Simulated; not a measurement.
# Cs3N2: one candidate structure, part 2 of 3

Where does Cs3N2 go from the start given, anti-La2O3 type (P321, No. 150)?

DFT PBE, scalar-relativistic, plane waves, PAW. Earlier steps stand in the parts before.

**4. Rough relaxation on the coarse mesh**

Contents of input.yaml:

```yaml
crystal:
  lattice:
    - [0.0, 0.0, 4.0267382048]
    - [7.1679610356, 0.0, 0.0]
    - [-3.5839805178, 6.2076363502, 0.0]
  atoms:
    - { symbol: Cs, position: [0.0, 0.3608505591, 0.3608505591] }
    - { symbol: Cs, position: [0.0, 0.6391494409, 0.0] }
    - { symbol: Cs, position: [0.0, 0.0, 0.6391494409] }
    - { symbol: "N", position: [0.4993993907, 0.3333333333, 0.6666666667], spin: 1.56 }
    - { symbol: "N", position: [0.5006006093, 0.6666666667, 0.3333333333], spin: 1.56 }
basis:
  ecutwfc: 420
kpoints:
  mp_grid: { grid: [4, 3, 3] }
hamiltonian:
  xc: pbe
scf:
  occupations: { method: gaussian, width: 0.1 }
  lower_state_search: "off"
output:
  forces: true
  stress: true
  eigenvalues: true
  populations: true
magnetization:
  spin_polarized: true
relax:
  adjacent_minimum: "off"
  f_tol: 0.04
  max_steps: 70
  cell: { stress_tol: 0.4 }
```

Launch:

```
dft run input.yaml --threads 1 --pin off --max-ram 2560MiB --backend cpu --events-out ev --progress --plain --runs-dir out
```

The log of the run:

```text
Warning: RAYON_NUM_THREADS=1 ignored (pool sized by the plan → 1); use --threads N
Engine: dft, aarch64-unknown-linux-gnu
Pseudopotentials: kind: paw
Pseudopotential: Cs, paw, valence charge 9, recommended cutoff 420 eV (normal), Cs.paw
Pseudopotential: N, paw, valence charge 5, recommended cutoff 420 eV (normal), N.paw
Functional definition: PBE
  parameter kappa = 0.804
  parameter beta = 0.06672455060314922
  exchange = pbe_x(kappa = kappa, mu = beta*pi^2/3)
  correlation = pbe_c(beta = beta)
Crystal: 5 atoms, lattice volume = 179.174 Å³
Basis set: ecut = 420 eV, 3499 PW (Γ), exchange–correlation on 54×96×96 points (8 copies of the dense FFT grid, shifted against one another)
Bands: 26, of which v1, the nominal top of the filled ones, is band 19 counted from 1 (18 counted from 0)
Symmetry: 6 space group operations
Space group: P321 (ITA 150), of the structure as read, at distance tolerance 5.6e-5 Å
Magnetic group: BNS 150.25 (UNI 1255), of the structure as read, at distance tolerance 5.6e-5 Å
k-points: 10 of 36 (time reversal used)
Non-local potential: Cs, projectors of the file, l = 0: 3, l = 1: 2, l = 2: 2, l = 3: 2
Non-local potential: N, projectors of the file, l = 0: 2, l = 1: 2, l = 2: 1
PAW form: soft (Blöchl's): semilocal exchange-correlation on the pseudo side does not see the compensation charge
PAW one-centre angular grid: Cs, 194 points (default); XC on 64 Gauss nodes
PAW one-centre angular grid: N, 110 points (default); XC on 64 Gauss nodes
Initial density: superposition of atomic densities (chi_scale 0.1, normalization cell, long waves kept (reshape's long-wave potential 0.03 eV rms))
Starting moments: Σ|m| = 3.12 μB on 2 of 5 sites
Initial wavefunctions: pseudopotential atomic-orbital guess
Functional: x = pbe(κ = 0.804, μ = 0.2195149727645171), c = pbe(β = 0.06672455060314922)
SCF iter   1: F=—  HF=-17775.742624 eV  |F-HF|=—  |Δ(HF+E_count)|=         —  Δρ=1.95e-2 (↑1.95e-2 ↓1.57e-2)  dr2=2.40e0  dr2_m=9.44e-3  M=3.028 μB ∫|m|=3.344 μB  β_m=1.00  ethr=3.10e-3  ⟨swp⟩=9.8  Hψ=2847  notcnv=0
preconditioner: auto → Kerker (q_TF=auto, 2.098 Å⁻¹)  [metal: Δε(μ)=0.004 eV  Ē_g=9.788 eV  σ=0.100 eV  W_gap=0.02  n_scr=32 (ndim 8)  ℏωp=15.4 eV  f_vac=0.000  D(μ)=4.31/eV (n_scr^D=32)]
spin=Collinear: Kerker preconditioning applied to the charge; magnetization (m = ρ↑ − ρ↓) channel mixes plain (no charge-response kernel on spin).
SCF iter   2: F=—  HF=-17775.381113 eV  |F-HF|=—  |Δ(HF+E_count)|=   3.62e-1  Δρ=8.06e-3 (↑7.10e-3 ↓8.06e-3)  dr2=5.61e-1  dr2_m=1.60e-3  M=3.000 μB ∫|m|=3.295 μB  β_m=1.00  ethr=3.10e-3  ⟨swp⟩=2.0  Hψ=874  notcnv=0  defer=33
SCF iter   3: F=—  HF=-17775.332480 eV  |F-HF|=—  |Δ(HF+E_count)|=   4.86e-2  Δρ=3.75e-3 (↑3.41e-3 ↓3.75e-3)  dr2=2.70e-1  dr2_m=1.18e-3  M=3.000 μB ∫|m|=3.250 μB  β_m=1.00  ethr=1.52e-3  ⟨swp⟩=2.0  Hψ=660  notcnv=0  defer=42
SCF iter   4: F=—  HF=-17775.318695 eV  |F-HF|=—  |Δ(HF+E_count)|=   1.38e-2  Δρ=2.41e-3 (↑1.85e-3 ↓2.41e-3)  dr2=5.77e-2  dr2_m=4.69e-4  M=3.000 μB ∫|m|=3.248 μB  β_m=1.00  ethr=7.29e-4  ⟨swp⟩=2.6  Hψ=988  notcnv=0  defer=41
SCF iter   5: F=—  HF=-17775.324557 eV  |F-HF|=—  |Δ(HF+E_count)|=   5.86e-3  Δρ=2.29e-3 (↑1.65e-3 ↓2.29e-3)  dr2=4.00e-2  dr2_m=4.03e-4  M=3.000 μB ∫|m|=3.250 μB  β_m=1.00  ethr=1.56e-4  ⟨swp⟩=1.0  Hψ=479  notcnv=0  defer=41
SCF iter   6: F=—  HF=-17775.332974 eV  |F-HF|=—  |Δ(HF+E_count)|=   8.42e-3  Δρ=1.39e-3 (↑1.39e-3 ↓1.19e-3)  dr2=6.23e-3  dr2_m=5.04e-5  M=3.000 μB ∫|m|=3.245 μB  β_m=1.00  ethr=1.08e-4  ⟨swp⟩=2.0  Hψ=877  notcnv=0  defer=41
SCF iter   7: F=—  HF=-17775.333453 eV  |F-HF|=—  |Δ(HF+E_count)|=   4.79e-4  Δρ=1.05e-3 (↑1.05e-3 ↓7.51e-4)  dr2=3.61e-3  dr2_m=7.34e-5  M=3.000 μB ∫|m|=3.243 μB  β_m=0.30  ethr=1.68e-5  ⟨swp⟩=1.2  Hψ=517  notcnv=0  defer=41
Mixer restart at iter 7: flushing history
spin-set hold released at iteration 7 (site moments contracting): the magnetisation degrees of freedom join the quasi-Newton model from the next iteration; the mixer history was flushed
SCF iter   8: F=—  HF=-17775.334175 eV  |F-HF|=—  |Δ(HF+E_count)|=   7.22e-4  Δρ=7.71e-4 (↑7.71e-4 ↓4.72e-4)  dr2=2.41e-3  dr2_m=7.91e-5  M=3.000 μB ∫|m|=3.244 μB  β_m=0.65  ethr=9.75e-6  ⟨swp⟩=1.0  Hψ=479  notcnv=0  defer=41
SCF iter   9: F=—  HF=-17775.336025 eV  |F-HF|=—  |Δ(HF+E_count)|=   1.85e-3  Δρ=4.69e-4 (↑1.42e-4 ↓4.69e-4)  dr2=8.22e-4  dr2_m=9.05e-5  M=3.000 μB ∫|m|=3.246 μB  β_m=0.82  ethr=6.53e-6  ⟨swp⟩=2.0  Hψ=842  notcnv=0  defer=41
SCF iter  10: F=—  HF=-17775.336814 eV  |F-HF|=—  |Δ(HF+E_count)|=   7.89e-4  Δρ=2.39e-4 (↑1.22e-4 ↓2.39e-4)  dr2=1.63e-4  dr2_m=2.70e-5  M=3.000 μB ∫|m|=3.249 μB  β_m=0.87  ethr=2.22e-6  ⟨swp⟩=2.0  Hψ=834  notcnv=0  defer=41
SCF iter  11: F=—  HF=-17775.336917 eV  |F-HF|=—  |Δ(HF+E_count)|=   1.03e-4  Δρ=1.21e-4 (↑9.24e-5 ↓1.21e-4)  dr2=8.38e-5  dr2_m=4.73e-6  M=3.000 μB ∫|m|=3.248 μB  β_m=0.92  ethr=4.42e-7  ⟨swp⟩=2.0  Hψ=830  notcnv=0  defer=41
SCF iter  12: F=—  HF=-17775.336919 eV  |F-HF|=—  |Δ(HF+E_count)|=   1.62e-6  Δρ=5.70e-5 (↑5.23e-5 ↓5.70e-5)  dr2=2.05e-5  dr2_m=1.48e-6  M=3.000 μB ∫|m|=3.249 μB  β_m=0.96  ethr=2.27e-7  ⟨swp⟩=2.0  Hψ=871  notcnv=0  defer=41
SCF iter  13: F=—  HF=-17775.336923 eV  |F-HF|=—  |Δ(HF+E_count)|=   4.26e-6  Δρ=2.00e-5 (↑1.25e-5 ↓2.00e-5)  dr2=2.64e-6  dr2_m=1.62e-7  M=3.000 μB ∫|m|=3.248 μB  β_m=0.98  ethr=5.54e-8  ⟨swp⟩=2.0  Hψ=806  notcnv=0  defer=41
SCF iter  14: F=—  HF=-17775.336923 eV  |F-HF|=—  |Δ(HF+E_count)|=   2.29e-7  Δρ=3.69e-6 (↑3.69e-6 ↓3.28e-6)  dr2=2.57e-7  dr2_m=3.66e-10  M=3.000 μB ∫|m|=3.248 μB  β_m=0.99  ethr=7.15e-9  ⟨swp⟩=2.1  Hψ=805  notcnv=0  defer=41
SCF iter  15: F=-17775.336923 eV  HF=-17775.336923 eV  |F-HF|=1.11e-8  |Δ(HF+E_count)|=   9.09e-8  Δρ=1.47e-6 (↑7.97e-7 ↓1.47e-6)  dr2=2.37e-8  dr2_m=4.42e-10  M=3.000 μB ∫|m|=3.248 μB  ethr=2.70e-10  ⟨swp⟩=10.8  Hψ=2390  notcnv=0
SCF 1 converged in 15 iterations: F = -17775.336923 eV  dr2 = 2.37e-8
relax step   1: F+E_penalty+E_count = -17775.33692334 eV  Δ(F+E_penalty+E_count) = +0.000e0 eV  max|allowed force component| = 1.005e-2 eV/Å  Δτ_max = 0.0000 Å  P = +0.453 GPa  Ω = 179.174 Å³  (15 SCF iters, dr2 threshold 1.00e-7 eV, accepted)
[... from here on, the SCF cycles and remarks between the steps are left out ...]
relax step   2: F+E_penalty+E_count = -17775.37655439 eV  Δ(F+E_penalty+E_count) = -3.963e-2 eV  max|allowed force component| = 1.341e-2 eV/Å  Δτ_max = 0.0665 Å  P = +0.261 GPa  Ω = 186.602 Å³  energy of the carried Pulay correction = -4.712e-3 eV  (8 SCF iters, dr2 threshold 5.00e-7 eV, accepted)
relax step   3: F+E_penalty+E_count = -17775.39641391 eV  Δ(F+E_penalty+E_count) = -1.986e-2 eV  max|allowed force component| = 1.841e-2 eV/Å  Δτ_max = 0.1830 Å  P = +0.065 GPa  Ω = 200.629 Å³  energy of the carried Pulay correction = -1.311e-2 eV  (9 SCF iters, dr2 threshold 5.00e-7 eV, accepted)
relax step   4: F+E_penalty+E_count = -17775.39600106 eV  Δ(F+E_penalty+E_count) = +4.128e-4 eV  max|allowed force component| = 2.666e-2 eV/Å  Δτ_max = 0.1159 Å  P = +0.191 GPa  Ω = 204.432 Å³  energy of the carried Pulay correction = -1.528e-2 eV  (10 SCF iters, accepted)
relax step   5: F+E_penalty+E_count = -17775.43566505 eV  Δ(F+E_penalty+E_count) = -3.966e-2 eV  max|allowed force component| = 2.636e-2 eV/Å  Δτ_max = 0.0000 Å  P = +0.434 GPa  Ω = 204.432 Å³  stress off target by 5.65e-1 GPa  SCF on the basis re-selected at this cell (its energy is not comparable with the rows above)  (7 SCF iters)
relax step   6: F+E_penalty+E_count = -17775.45095025 eV  Δ(F+E_penalty+E_count) = -1.529e-2 eV  max|allowed force component| = 9.108e-3 eV/Å  Δτ_max = 0.1595 Å  P = +0.064 GPa  Ω = 219.403 Å³  energy of the carried Pulay correction = -1.124e-2 eV  (9 SCF iters, dr2 threshold 5.00e-7 eV, accepted)
relax step   7: F+E_penalty+E_count = -17775.44355019 eV  Δ(F+E_penalty+E_count) = +7.400e-3 eV  max|allowed force component| = 1.539e-2 eV/Å  Δτ_max = 0.1952 Å  P = -0.122 GPa  Ω = 231.301 Å³  energy of the carried Pulay correction = -2.475e-2 eV  (11 SCF iters, accepted)
relax step   8: F+E_penalty+E_count = -17775.47439626 eV  Δ(F+E_penalty+E_count) = -3.085e-2 eV  max|allowed force component| = 1.524e-2 eV/Å  Δτ_max = 0.0000 Å  P = -0.068 GPa  Ω = 231.301 Å³  stress off target by 1.06e-1 GPa  SCF on the basis re-selected at this cell (its energy is not comparable with the rows above)  (9 SCF iters)
basis re-selected at this cell: Δ(F+E_penalty+E_count) = -3.085e-2 eV, ΔP = +0.054 GPa vs the last step (what re-selecting the basis moved, of the pressure what is left beyond the Pulay correction that the steps carried, after the strain that the cell walked since its last selection, with what the two solves' SCF thresholds leave and, on support functions, any second-order correction that the steps lacked; it is no measure of the basis error at this ecutwfc). The dense FFT grid was sized anew with the basis: this SCF ran on 27×60×60 points, the steps before it on 27×54×54, so part of this shift can come from that change (see relax.cell in the input reference). This SCF's stress stands 1.06e-1 GPa from its target on what of the cell is left free (relax.cell.stress_tol is 4.00e-1 GPa) and its largest allowed force component is 1.52e-2 eV/Å (relax.f_tol is 4.00e-2 eV/Å): within both
SCF converged after 9 iterations
an eigenvalue changed by more than its tolerance at an iteration that met the thresholds in force, so the SCF went on 2 times, its first undamped step at iteration 8: the last check found none over its tolerance
Magnetization: 3.0010 μB (20.0005 up, 16.9995 down)
Absolute magnetization: 3.1747 μB (∫|ρ↑−ρ↓|, with the PAW one-centre terms)
Spin contamination: 0.0650 ħ² per cell (⟨S²⟩ above its minimum at these occupations)
Per-site moments (μB) at R_I (Å): [(0.03468469629736105, 1.2808689511031988), (0.034684696297360866, 1.2808689511031983), (0.03468469629736124, 1.280868951103198), (1.411062148869587, 1.2808689511031983), (1.4110621488695878, 1.280868951103198)]
Free energy (F): -17775.474396 eV
Harris-Foulkes:  -17775.474396 eV  (|F-HF|=1.60e-9)
Internal energy: -17775.440625 eV  (E = F + TS)
E sigma→0 (E₀):  -17775.457511 eV
Entropy (-TS):   -0.033771 eV (-6.754 meV/atom)
Fermi energy:    3.807535 eV
--- Per-component energies (eV) ---
  E_band       = -208.234381
  E_kinetic    = 676.312975
  E_local      = -1924.940513  (includes V_loc(G=0)·N_el)
  E_nonlocal   = 184.516212
  E_hartree    = 741.402147
  E_xc         = -640.731996
  E_vxc        = -528.740395  (∫ρ·V_xc dr)
  E_paw        = -15452.698247  (= ΣΔE_a)
  E_vpaw       = -98.185813  (= ΣTr[D̂ρ^β])
  E_aug_tail   = 0.000165  (compensation charges beyond the density's cutoff)
  E_ewald      = -1359.301368
  E_smearing   = -0.033771  (= −TS)
  E_closure    = 0.000000  (closes the sum)
  Σ components = -17775.474396   (vs F -17775.474396, Δ=0.00e0)
--- Forces (eV/Å), atoms counted from 1 ---
  atom   1  Cs     0.00761820     0.01319510     0.00000000
  atom   2  Cs    -0.01523639     0.00000000     0.00000000
  atom   3  Cs     0.00761820    -0.01319510    -0.00000000
  atom   4  N      0.00000000    -0.00000000    -0.00016146
  atom   5  N     -0.00000000     0.00000000     0.00016146
  max |Σ_I F_I| component: 2.17e-18 eV/Å
--- Stress (GPa, compression-positive) ---
       -0.105991       0.000000       0.000000
        0.000000      -0.105991       0.000000
        0.000000       0.000000       0.008213
  P = ⅓ Tr σ = -0.0679 GPa (-0.679 kbar)
--- Band table (eV; the first three rows and the last of 20) ---
  k-point 0 ↑: bands = ["-18.3889", "-18.2715", "-18.2715", "-9.2515", "-8.8103", "-5.6549", "-5.6549", "-5.1220", "-4.8345", "-4.7577", "-4.7577", "-4.6765", "-4.4837", "-4.4837", "1.9266", "2.0684", "2.0684", "2.4785", "2.8828", "2.8828", "3.9554", "6.6980", "6.6980", "6.7420", "7.6428", "7.6428"]
  k-point 1 ↑: bands = ["-18.3646", "-18.2968", "-18.2716", "-9.1601", "-8.9055", "-5.6095", "-5.5209", "-5.2364", "-4.8558", "-4.8046", "-4.7979", "-4.6374", "-4.5263", "-4.4839", "2.0413", "2.1304", "2.2413", "2.3595", "2.6438", "2.8387", "4.4781", "5.8995", "6.5311", "6.9608", "7.4504", "7.6692"]
  k-point 2 ↑: bands = ["-18.3309", "-18.3309", "-18.2717", "-9.0337", "-9.0337", "-5.5645", "-5.3813", "-5.3813", "-4.8854", "-4.8170", "-4.8170", "-4.5826", "-4.5826", "-4.4841", "2.1859", "2.1993", "2.1993", "2.4345", "2.4345", "2.7877", "4.9786", "5.7419", "5.7419", "7.2830", "7.2830", "7.8539"]
  k-point 9 ↓: bands = ["-18.1934", "-18.1934", "-18.1438", "-7.2248", "-7.2248", "-5.5713", "-5.3838", "-5.3233", "-5.3233", "-5.0512", "-5.0512", "-5.0174", "-5.0174", "-4.6401", "3.4336", "3.7288", "3.7288", "3.9351", "3.9767", "3.9767", "6.3291", "7.0441", "7.1925", "7.1925", "7.3395", "7.3395"]
--- Relaxed structure (6 steps of the walk, 6 accepted, 2 SCFs on fresh bases) ---
  F+E_penalty+E_count = -17775.47439626 eV   max|allowed force component| = 1.524e-2 eV/Å   (the final SCF, on the basis selected at the relaxed cell)
  cell:  # Å, volume = 231.3015 Å³
    - [6.69049727640584e-17, 1.792440690644097e-33, 3.964375811919979]
    - [8.207983173814426, -1.9181870860887337e-33, 1.1909694980673791e-16]
    - [-4.103991586907213, 7.108321942358517, -5.954847490336896e-17]
  atoms:
    - { symbol: Cs, position: [1.1453239833324512e-17, 0.46132248054939984, 0.46132248054939984] }
    - { symbol: Cs, position: [-2.293878975339446e-17, 0.5386775194506002, 1.3413596117695902e-18] }
    - { symbol: Cs, position: [1.1453239833324512e-17, 5.551115123125783e-17, 0.5386775194506003] }
    - { symbol: N, position: [0.5001416996698609, 0.33333333333333337, 0.6666666666666669] }
    - { symbol: N, position: [0.499858300330139, 0.6666666666666667, 0.33333333333333337] }
--- Löwdin populations: 5 sites ---
  site symbol       q [e]    m [muB]
     0     Cs      8.1519    -0.0085
     1     Cs      8.1519    -0.0085
     2     Cs      8.1519    -0.0085
     3      N      6.0209     1.5474
     4      N      6.0209     1.5474
  spilling = 0.013581 (of n_electrons = 37.000000)
```

It took 1.9 min on 1 thread of Arm Neoverse V2, shared host; peak memory 0.46 GiB.

The steps of the relaxation:

```csv
step,energy from step 1 (eV/cell),largest force component (eV/Å),pressure (GPa),volume (Å³)
1,0.0000,0.0100,0.45,179.17
2,-0.0396,0.0134,0.26,186.60
3,-0.0595,0.0184,0.06,200.63
4,-0.0591,0.0267,0.19,204.43
5,-0.0987,0.0264,0.43,204.43
6,-0.1140,0.0091,0.06,219.40
7,-0.1066,0.0154,-0.12,231.30
8,-0.1375,0.0152,-0.07,231.30
```

Step 1 is the start. Steps 5, 8 each repeat the geometry before them on a plane-wave basis chosen anew, so the energy can jump there without any move. The walk judges its steps with a correction for the finite basis (Pulay term) that this column leaves out, so accepted steps can climb here and lower ones be refused.

|  | before | after | change |
| --- | --- | --- | --- |
| a (Å) | 4.027 | 3.964 | -1.5 % |
| b (Å) | 7.168 | 8.208 | +14.5 % |
| c (Å) | 7.168 | 8.208 | +14.5 % |
| volume (Å³/atom) | 35.83 | 46.26 | +29.1 % |
| shortest distance (Å) | 3.053 | 3.105 | +1.7 % |
| space group (0.01 Å) | P-62m | P-62m | same |

Per atom:

```tsv
atom	moment in the atom's sphere (μB)	Löwdin electrons
Cs1	0.03	8.15
Cs2	0.03	8.15
Cs3	0.03	8.15
N4	1.41	6.02
N5	1.41	6.02
```

The Löwdin counts miss 0.50 of the 37 electrons, which the atomic orbitals do not span, so they are no charges.

(Part 2 of 3 ends here.)
